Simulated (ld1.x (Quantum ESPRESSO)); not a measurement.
# Pseudopotential generation for Mg: PAW, LDA (PW92)

Aim: build the potential from the settings below, then test how well it stands in for the atom: other configurations, scattering, ghost states and the plane-wave cutoff that it needs.

The numbers are computed with ld1.x (Quantum ESPRESSO) 7.5 (LDA (PW92), scalar-relativistic, spin-unpolarised reference atom).

## (1) The design

The settings as typed:

* element: magnesium (Mg, Z = 12)
* type: PAW
* frozen core: [He]
* valence charge: 10
* reference configuration: 2s2 2p6 3s2 3p0
* partial waves: 2s (bound): rcut 1.15, rcutus 1.30 bohr; 3s (bound): rcut 1.15, rcutus 1.30 bohr; 2p (bound): rcut 1.20, rcutus 1.40 bohr; 3p (bound, empty): rcut 1.20, rcutus 1.40 bohr; 3d channel at 0.4 Ry: rcut 1.05, rcutus 1.40 bohr; 3d channel at 1.4 Ry: rcut 1.05, rcutus 1.40 bohr
* local potential: all-electron potential smoothed inside 1.00 bohr (lloc = -1)
* core correction: Bessel-smoothed model core, default radius (core density twice the valence density)
* augmentation charge: BESSEL, radius 1.00 bohr

## (2) Generation

Mg.in

```
 &input
   title='Mg', zed=12., rel=1, dft='PW', iswitch=3,
   config='[Ne] 3s2 3p0 3d-2',
   nld=3, rlderiv=1.55, eminld=-8.0, emaxld=5.0, deld=0.04
 /
 &inputp
   pseudotype=3, lpaw=.true., tm=.true., lloc=-1, rcloc=1.00,
   nlcc=.true., new_core_ps=.true.,
   which_augfun='BESSEL', rmatch_augfun=1.00,
   file_pseudopw='Mg.UPF', file_wfcaegen='ae.wfc', file_wfcncgen='nc.wfc', file_beta='beta', file_chi='chi', file_wfcusgen='us.wfc'
 /
6
2S  1  0   2.00   0.00  1.15  1.30  0.0
3S  2  0   2.00   0.00  1.15  1.30  0.0
2P  2  1   6.00   0.00  1.20  1.40  0.0
3P  3  1   0.00   0.00  1.20  1.40  0.0
3D  3  2  -2.00   0.40  1.05  1.40  0.0
3D  3  2  -2.00   1.40  1.05  1.40  0.0
 &test
   configts(1)='2s2 2p6 3s2 3p0'
 /
```

Launch:

```sh
$ ld1.x < Mg.in > Mg.out
```

Output in Mg.out (without the banner and most projector matrices):

```text
     Program LD1 v.7.5
     --------------------------- All-electron run ----------------------------

     Mg
     scalar relativistic calculation

     atomic number is 12.00
     dft =PW   lsd =0 sic =0 latt =0  beta=0.20 tr2=1.0E-14
     Exchange-correlation= PW
                           (   1   4   0   0   0   0   0)
     mesh =1129 r(mesh) = 100.99726 a.u. xmin = -7.00 dx = 0.01250
     1 Ry =  13.60569312 eV, c = 137.03599908

     n l     nl                  e(Ry)          e(Ha)          e(eV)
     1 0     1S 1( 2.00)       -92.1249       -46.0625     -1253.4232
     2 0     2S 1( 2.00)        -5.8282        -2.9141       -79.2969
     2 1     2P 1( 6.00)        -3.4343        -1.7171       -46.7260
     3 0     3S 1( 2.00)        -0.3515        -0.1757        -4.7819
     3 1     3P 1( 0.00)        -0.1010        -0.0505        -1.3739

     final scf error:  2.4E-15 reached in  23 iterations

     Etot =    -398.912282 Ry,    -199.456141 Ha,   -5427.478089 eV

     Ekin =     398.890850 Ry,     199.445425 Ha,    5427.186490 eV
     Encl =    -958.465253 Ry,    -479.232626 Ha,  -13040.584101 eV
     Eh   =     191.619128 Ry,      95.809564 Ha,    2607.111046 eV
     Exc  =     -30.957006 Ry,     -15.478503 Ha,    -421.191524 eV

     normalization and overlap integrals

     s(1S/1S) =  1.000000  <r> =   0.1311  <r2> =    0.0232  r(max) =   0.0854
     s(2S/2S) =  1.000000  <r> =   0.7008  <r2> =    0.5922  r(max) =   0.5502
     s(2P/2P) =  1.000000  <r> =   0.6908  <r2> =    0.6145  r(max) =   0.4796
     s(3S/3S) =  1.000000  <r> =   3.1315  <r2> =   11.5288  r(max) =   2.5284
     s(3P/3P) =  1.000000  <r> =   4.5280  <r2> =   24.7049  r(max) =   3.4994

     ------------------------ End of All-electron run ------------------------

     --------------------- Generating PAW atomic setup --------------------

      Generating local potential from pseudized AE potential:
      Matching radius rcloc =   1.0000

      Local pseudo, rcloc= 0.990 Estimated cut-off energy=    24.53 Ry

      Computing core charge for nlcc:

       r > 0.19 : true rho core
      Core charge pseudized with two Bessel functions
      Integrated core pseudo-charge :   1.59
      Wfc-us  2S rcutus= 1.304  Estimated cut-off energy=    31.45 Ry
      Wfc-us  3S rcutus= 1.304  Estimated cut-off energy=    66.24 Ry
      Wfc-us  2P rcutus= 1.405  Estimated cut-off energy=    42.31 Ry
      Wfc-us  3P rcutus= 1.405  Estimated cut-off energy=    82.18 Ry
      Wfc-us  3D rcutus= 1.405  Estimated cut-off energy=    52.38 Ry
      Wfc-us  3D rcutus= 1.405  Estimated cut-off energy=    53.45 Ry

     Required augmentation: BESSEL   radius:    1.000000
     Suggested rho cutoff for augmentation:  98.77 Ry

     Estimated PAW energy = -139.607632 Ryd

     The PAW screened D coefficients
    -0.90200     1.03744     0.00000     0.00000     0.00000     0.00000
     1.03744     0.26544     0.00000     0.00000     0.00000     0.00000
     0.00000     0.00000    -3.37397    -0.33378     0.00000     0.00000
     0.00000     0.00000    -0.33378    -0.47343     0.00000     0.00000
     0.00000     0.00000     0.00000     0.00000    -0.02594    -0.02833
     0.00000     0.00000     0.00000     0.00000    -0.02833    -0.02963

     The PAW descreened D coefficients (US)
     1.15464    -0.41986     0.00000     0.00000     0.00000     0.00000
    -0.41986    -0.78089     0.00000     0.00000     0.00000     0.00000
     0.00000     0.00000     3.50988    -0.78948     0.00000     0.00000
     0.00000     0.00000    -0.78948    -1.07678     0.00000     0.00000
     0.00000     0.00000     0.00000     0.00000    -0.03178    -0.02235
     0.00000     0.00000     0.00000     0.00000    -0.02235    -0.01021

     ------------------- End of pseudopotential generation -------------------

     [... the all-electron block is printed once more ...]


     Computing logarithmic derivative in   1.54321
     Computing logarithmic derivative in   1.54321
     Computing the partial wave expansion
     R is outside the sphere for l=    0 j= 0.00
     R is outside the sphere for l=    0 j= 0.00
     R is outside the sphere for l=    1 j= 0.00
     R is outside the sphere for l=    1 j= 0.00
     R is outside the sphere for l=    2 j= 0.00
     R is outside the sphere for l=    2 j= 0.00

     ---------------------- Testing the pseudopotential ----------------------

     Mg
     scalar relativistic calculation

     atomic number is 12.00   valence charge is 10.00
     dft = SLA  PW   NOGX NOGC   lsd =0 sic =0 latt =0  beta=0.20 tr2=1.0E-14
     mesh =1129 r(mesh) = 100.99726 xmin = -7.00 dx = 0.01250

     n l     nl             e AE (Ry)        e PS (Ry)    De AE-PS (Ry)
     1 0     2S   1( 2.00)       -5.82821       -5.82817       -0.00004
     2 1     2P   1( 6.00)       -3.43430       -3.43425       -0.00004
     2 0     3S   1( 2.00)       -0.35146       -0.35146       -0.00001
     3 1     3P   1( 0.00)       -0.10098       -0.10097       -0.00000

     eps = 1.4E-15  iter =  6

     Etot =    -398.912282 Ry,    -199.456141 Ha,   -5427.478089 eV
     Etotps =  -139.607618 Ry,     -69.803809 Ha,   -1899.458408 eV

     Ekin =     130.896122 Ry,      65.448061 Ha,    1780.932462 eV
     Encl =    -338.171581 Ry,    -169.085790 Ha,   -4601.058752 eV
     Ehrt =      98.624919 Ry,      49.312460 Ha,    1341.860385 eV
     Ecxc =     -30.957078 Ry,     -15.478539 Ha,    -421.192504 eV
     (Ecc =      -8.055766 Ry,      -4.027883 Ha,    -109.604273 eV)

     ---------------------- End of pseudopotential test ----------------------
```

Wall time 1.9 s (1 thread of Neoverse-V1, shared host). This counts the later configuration tests of the new file too.

All-electron and pseudo partial waves u(r) = r·R(r), from the program's wave files:

| r (bohr) | 3p AE | 3p PS | 3s AE | 3s PS |
| --- | --- | --- | --- | --- |
| 0.070 | 0.0280 | 0.0142 | -0.1265 | 0.1406 |
| 0.140 | 0.0761 | 0.0544 | -0.0575 | 0.2699 |
| 0.210 | 0.1184 | 0.1142 | 0.0527 | 0.3779 |
| 0.280 | 0.1473 | 0.1843 | 0.1480 | 0.4569 |
| 0.350 | 0.1621 | 0.2537 | 0.2118 | 0.5024 |
| 0.420 | 0.1646 | 0.3119 | 0.2432 | 0.5131 |
| 0.490 | 0.1575 | 0.3503 | 0.2473 | 0.4913 |
| 0.560 | 0.1430 | 0.3637 | 0.2301 | 0.4420 |
| 0.630 | 0.1233 | 0.3508 | 0.1975 | 0.3720 |
| 0.700 | 0.1000 | 0.3141 | 0.1544 | 0.2891 |
| 0.770 | 0.0742 | 0.2590 | 0.1046 | 0.2008 |
| 0.840 | 0.0469 | 0.1930 | 0.0511 | 0.1136 |
| 0.910 | 0.0188 | 0.1237 | -0.0041 | 0.0319 |
| 0.980 | -0.0096 | 0.0577 | -0.0591 | -0.0415 |
| 1.050 | -0.0379 | -0.0003 | -0.1130 | -0.1062 |
| 1.120 | -0.0658 | -0.0484 | -0.1647 | -0.1630 |
| 1.190 | -0.0930 | -0.0870 | -0.2138 | -0.2136 |
| 1.260 | -0.1195 | -0.1182 | -0.2599 | -0.2599 |
| 1.330 | -0.1451 | -0.1450 | -0.3028 | -0.3028 |
| 1.400 | -0.1697 | -0.1697 | -0.3423 | -0.3423 |
| 1.470 | -0.1933 | -0.1933 | -0.3785 | -0.3785 |
| 1.540 | -0.2158 | -0.2158 | -0.4114 | -0.4114 |
| 1.610 | -0.2373 | -0.2373 | -0.4411 | -0.4411 |
| 1.680 | -0.2578 | -0.2578 | -0.4677 | -0.4677 |
| 1.750 | -0.2771 | -0.2771 | -0.4914 | -0.4914 |
| 1.820 | -0.2955 | -0.2955 | -0.5122 | -0.5122 |

## (3) Testing the new file in other configurations

Mg.test.in

```
 &input
   title='Mg', zed=12., rel=1, dft='PW', iswitch=2,
   config='[Ne] 3s2 3p0 3d-2'
 /
 &test
   file_pseudo='Mg.UPF', nconf=10,
   configts(1)='2s2 2p6 3s2 3p0',
   configts(2)='2s2 2p6 3s1 3p0',
   configts(3)='2s2 2p6 3s0 3p0',
   configts(4)='2s2 2p6 3s1.5 3p0',
   configts(5)='2s2 2p6 3s0 3p1',
   configts(6)='2s2 2p5 3s2 3p0',
   configts(7)='2s2 2p6 3s0 3p2',
   configts(8)='2s1 2p6 3s2 3p0',
   configts(9)='2s2 2p6 3s1 3p0', lsdts(9)=1,
   configts(10)='2s2 2p6 3s1.5 3p0', lsdts(10)=1
 /
```

Launch:

```sh
$ ld1.x < Mg.test.in > Mg.test.out
```

Mg.test.out, the pseudopotential blocks:

```text
     ---------------------- Testing the pseudopotential ----------------------

     Mg
     scalar relativistic calculation

     atomic number is 12.00   valence charge is 10.00
     dft =SLA  PW   NOGX NOGC   lsd =0 sic =0 latt =0  beta=0.20 tr2=1.0E-14
     mesh =1129 r(mesh) = 100.99726 xmin = -7.00 dx = 0.01250

     n l     nl             e AE (Ry)        e PS (Ry)    De AE-PS (Ry)
     1 0     2S   1( 2.00)       -5.82821       -5.82817       -0.00004
     2 1     2P   1( 6.00)       -3.43430       -3.43425       -0.00004
     2 0     3S   1( 2.00)       -0.35146       -0.35146       -0.00001
     3 1     3P   1( 0.00)       -0.10098       -0.10097       -0.00000

     eps = 1.4E-15  iter =  6

     Etot =    -398.912282 Ry,    -199.456141 Ha,   -5427.478089 eV
     Etotps =  -139.607618 Ry,     -69.803809 Ha,   -1899.458408 eV

     Ekin =     130.896122 Ry,      65.448061 Ha,    1780.932462 eV
     Encl =    -338.171581 Ry,    -169.085790 Ha,   -4601.058752 eV
     Ehrt =      98.624919 Ry,      49.312460 Ha,    1341.860385 eV
     Ecxc =     -30.957078 Ry,     -15.478539 Ha,    -421.192504 eV
     (Ecc =      -8.055766 Ry,      -4.027883 Ha,    -109.604273 eV)

     ---------------------- End of pseudopotential test ----------------------

     ---------------------- Testing the pseudopotential ----------------------

     Mg
     scalar relativistic calculation

     atomic number is 12.00   valence charge is 10.00
     dft =SLA  PW   NOGX NOGC   lsd =0 sic =0 latt =0  beta=0.20 tr2=1.0E-14
     mesh =1129 r(mesh) = 100.99726 xmin = -7.00 dx = 0.01250

     n l     nl             e AE (Ry)        e PS (Ry)    De AE-PS (Ry)
     1 0     2S   1( 2.00)       -6.49798       -6.49800        0.00002
     2 1     2P   1( 6.00)       -4.10303       -4.10316        0.00014
     2 0     3S   1( 1.00)       -0.84681       -0.84677       -0.00004
     3 1     3P   1( 0.00)       -0.52621       -0.52624        0.00003

     eps = 2.4E-15  iter = 11

     Etot =    -398.319308 Ry,    -199.159654 Ha,   -5419.410270 eV
     Etotps =  -139.014652 Ry,     -69.507326 Ha,   -1891.390689 eV
     dEtot_ae =       0.592974 Ry
     dEtot_ps =       0.592966 Ry,   Delta E=       0.000007 Ry

     Ekin =     130.279709 Ry,      65.139854 Ha,    1772.545738 eV
     Encl =    -331.145266 Ry,    -165.572633 Ha,   -4505.460864 eV
     Ehrt =      92.419758 Ry,      46.209879 Ha,    1257.434872 eV
     Ecxc =     -30.568853 Ry,     -15.284427 Ha,    -415.910435 eV
     (Ecc =      -8.055766 Ry,      -4.027883 Ha,    -109.604273 eV)

     ---------------------- End of pseudopotential test ----------------------

     ---------------------- Testing the pseudopotential ----------------------

     Mg
     scalar relativistic calculation

     atomic number is 12.00   valence charge is 10.00
     dft =SLA  PW   NOGX NOGC   lsd =0 sic =0 latt =0  beta=0.20 tr2=1.0E-14
     mesh =1129 r(mesh) = 100.99726 xmin = -7.00 dx = 0.01250

     n l     nl             e AE (Ry)        e PS (Ry)    De AE-PS (Ry)
     1 0     2S   1( 2.00)       -7.31005       -7.31059        0.00054
     2 1     2P   1( 6.00)       -4.91253       -4.91334        0.00081
     2 0     3S   1( 0.00)       -1.31745       -1.31747        0.00001
     3 1     3P   1( 0.00)       -0.92631       -0.92679        0.00049

     eps = 3.9E-15  iter =  9

     Etot =    -397.213642 Ry,    -198.606821 Ha,   -5404.366921 eV
     Etotps =  -137.909007 Ry,     -68.954503 Ha,   -1876.347623 eV
     dEtot_ae =       1.698640 Ry
     dEtot_ps =       1.698611 Ry,   Delta E=       0.000028 Ry

     Ekin =     129.118284 Ry,      64.559142 Ha,    1756.743748 eV
     Encl =    -322.408882 Ry,    -161.204441 Ha,   -4386.596306 eV
     Ehrt =      85.559949 Ry,      42.779975 Ha,    1164.102413 eV
     Ecxc =     -30.178358 Ry,     -15.089179 Ha,    -410.597478 eV
     (Ecc =      -8.055766 Ry,      -4.027883 Ha,    -109.604273 eV)

     ---------------------- End of pseudopotential test ----------------------

     ---------------------- Testing the pseudopotential ----------------------

     Mg
     scalar relativistic calculation

     atomic number is 12.00   valence charge is 10.00
     dft =SLA  PW   NOGX NOGC   lsd =0 sic =0 latt =0  beta=0.20 tr2=1.0E-14
     mesh =1129 r(mesh) = 100.99726 xmin = -7.00 dx = 0.01250

     n l     nl             e AE (Ry)        e PS (Ry)    De AE-PS (Ry)
     1 0     2S   1( 2.00)       -6.14285       -6.14281       -0.00004
     2 1     2P   1( 6.00)       -3.74853       -3.74854        0.00001
     2 0     3S   1( 1.50)       -0.58989       -0.58987       -0.00002
     3 1     3P   1( 0.00)       -0.30214       -0.30215        0.00000

     eps = 9.0E-15  iter = 10

     Etot =    -398.677880 Ry,    -199.338940 Ha,   -5424.288895 eV
     Etotps =  -139.373216 Ry,     -69.686608 Ha,   -1896.269201 eV
     dEtot_ae =       0.234401 Ry
     dEtot_ps =       0.234402 Ry,   Delta E=      -0.000001 Ry

     Ekin =     130.654564 Ry,      65.327282 Ha,    1777.645909 eV
     Encl =    -334.895801 Ry,    -167.447900 Ha,   -4556.489491 eV
     Ehrt =      95.637949 Ry,      47.818974 Ha,    1301.220581 eV
     Ecxc =     -30.769928 Ry,     -15.384964 Ha,    -418.646200 eV
     (Ecc =      -8.055766 Ry,      -4.027883 Ha,    -109.604273 eV)

     ---------------------- End of pseudopotential test ----------------------

     ---------------------- Testing the pseudopotential ----------------------

     Mg
     scalar relativistic calculation

     atomic number is 12.00   valence charge is 10.00
     dft =SLA  PW   NOGX NOGC   lsd =0 sic =0 latt =0  beta=0.20 tr2=1.0E-14
     mesh =1129 r(mesh) = 100.99726 xmin = -7.00 dx = 0.01250

     n l     nl             e AE (Ry)        e PS (Ry)    De AE-PS (Ry)
     1 0     2S   1( 2.00)       -6.62975       -6.62933       -0.00042
     2 1     2P   1( 6.00)       -4.23305       -4.23295       -0.00010
     2 0     3S   1( 0.00)       -0.90395       -0.90365       -0.00030
     3 1     3P   1( 1.00)       -0.57865       -0.57869        0.00004

     eps = 5.5E-16  iter = 10

     Etot =    -397.996649 Ry,    -198.998324 Ha,   -5415.020267 eV
     Etotps =  -138.692183 Ry,     -69.346091 Ha,   -1887.003280 eV
     dEtot_ae =       0.915633 Ry
     dEtot_ps =       0.915435 Ry,   Delta E=       0.000198 Ry

     Ekin =     129.844481 Ry,      64.922240 Ha,    1766.624156 eV
     Encl =    -329.355607 Ry,    -164.677804 Ha,   -4481.111319 eV
     Ehrt =      91.299519 Ry,      45.649759 Ha,    1242.193237 eV
     Ecxc =     -30.480575 Ry,     -15.240288 Ha,    -414.709353 eV
     (Ecc =      -8.055766 Ry,      -4.027883 Ha,    -109.604273 eV)

     ---------------------- End of pseudopotential test ----------------------
```

5 tests gave no usable energy difference (2s2 2p5 3s2 3p0; 2s2 2p6 3s0 3p2; 2s1 2p6 3s2 3p0); the test run stopped with "negative rho".

Energies count from the reference configuration 2s2 2p6 3s2 3p0; the error is all-electron less pseudo. The frozen-core shift comes from a second all-electron run, not shown, with the core orbitals held at their reference shape; it is that run's ΔE less the relaxed one.

| valence configuration | charge | ΔE all-electron (eV) | error AE − PS (meV) | frozen-core shift (meV) |
| --- | --- | --- | --- | --- |
| 2s2 2p6 3s1 3p0 | +1 | 8.068 | +0.1 | 0.0 |
| 2s2 2p6 3s0 3p0 | +2 | 23.111 | +0.4 | 0.0 |
| 2s2 2p6 3s1.5 3p0 | +0.5 | 3.189 | 0.0 | 0.0 |
| 2s2 2p6 3s0 3p1 | +1 | 12.458 | +2.7 | 0.0 |

## (4) Logarithmic derivatives

Taken from the files of the generation run. The phase is arctan(r·u′/u) with u = r·R, unwrapped, with energies in Ry. A pole is an energy at which the radial function vanishes at the test radius. The pseudo phase is shifted by a multiple of π to meet the all-electron one at the reference energy. Levels narrower than the energy grid can be missing from the poles. Left out: s, where the overlap operator is not positive , so their phases aren't trusted. The last column is the largest difference on the grid between −1 and +1 Ry.

| channel | radius (bohr) | reference (Ry) | poles AE | poles PS | window around the reference with phases within 0.05 rad (Ry) | largest difference near zero (rad) |
| --- | --- | --- | --- | --- | --- | --- |
| p | 1.54 | -0.10 | -3.04 | -3.04 | below 2.4 | 0.002 |
| d | 1.54 | 0.40 | none | none | the whole range | 0.000 |

Phases (rad) along the scan:

| E (Ry) | p AE | p PS | d AE | d PS |
| --- | --- | --- | --- | --- |
| -8.00 | 1.317 | 1.315 | 1.356 | 1.356 |
| -7.52 | 1.306 | 1.304 | 1.350 | 1.350 |
| -7.04 | 1.292 | 1.290 | 1.344 | 1.344 |
| -6.56 | 1.276 | 1.274 | 1.337 | 1.337 |
| -6.08 | 1.255 | 1.252 | 1.330 | 1.330 |
| -5.60 | 1.226 | 1.224 | 1.321 | 1.321 |
| -5.12 | 1.183 | 1.181 | 1.312 | 1.312 |
| -4.64 | 1.106 | 1.103 | 1.302 | 1.302 |
| -4.16 | 0.902 | 0.899 | 1.291 | 1.291 |
| -3.68 | -0.310 | -0.313 | 1.279 | 1.279 |
| -3.20 | -1.476 | -1.476 | 1.264 | 1.264 |
| -2.72 | -1.678 | -1.679 | 1.248 | 1.248 |
| -2.24 | -1.763 | -1.764 | 1.228 | 1.228 |
| -1.76 | -1.819 | -1.819 | 1.206 | 1.206 |
| -1.28 | -1.865 | -1.866 | 1.179 | 1.179 |
| -0.80 | -1.910 | -1.911 | 1.145 | 1.145 |
| -0.32 | -1.959 | -1.959 | 1.103 | 1.103 |
| 0.16 | -2.016 | -2.016 | 1.049 | 1.049 |
| 0.64 | -2.087 | -2.088 | 0.977 | 0.977 |
| 1.12 | -2.181 | -2.184 | 0.876 | 0.876 |
| 1.60 | -2.312 | -2.321 | 0.728 | 0.728 |
| 2.08 | -2.502 | -2.527 | 0.504 | 0.504 |
| 2.56 | -2.782 | -2.842 | 0.168 | 0.168 |
| 3.04 | -3.160 | -3.270 | -0.257 | -0.258 |
| 3.52 | -3.562 | -3.701 | -0.652 | -0.653 |
| 4.00 | -3.885 | -4.018 | -0.936 | -0.936 |
| 4.48 | -4.108 | -4.226 | -1.122 | -1.122 |
| 4.96 | -4.258 | -4.363 | -1.248 | -1.248 |

## (5) Cutoff and ghost test in a Bessel basis

A separate test, outside the generator: the pseudo-atom's Hamiltonian at the reference potential is diagonalised in spherical Bessel functions j_l(qr) that vanish at 20 bohr, with q² up to the cutoff.

No cutoffs are read. The overlap operator is not positive in s (lowest eigenvalue -0.397), so the test is not defined there. The ghost test is not conclusive.

## (6) Summary of results

| quantity | value |
| --- | --- |
| cutoffs | not determined |
| bound ghosts | not determined |
| largest test error (AE − PS) | +2.7 meV, for 2s2 2p6 3s0 3p1 (5 tests unsolved) |
| largest phase difference near zero energy, channels read | 0.002 rad |
| lowest eigenvalue of the overlap (Bessel basis) | -0.397 (s) |

**Reading.** The overlap operator is not positive definite in s, so a plane-wave run would break down once the basis is large enough. By total energies transferability is very good where solved: the largest error is 2.7 meV on 12.5 eV, for 2s2 2p6 3s0 3p1. The test run broke off, so later configurations gave nothing; the verdict rests on few tests. No cutoffs are read. Ghosts could not be judged. Near zero energy the phases of the channels with partial waves that could be evaluated agree within 0.002 rad. These are tests on the free atom; a crystal test is still owed.
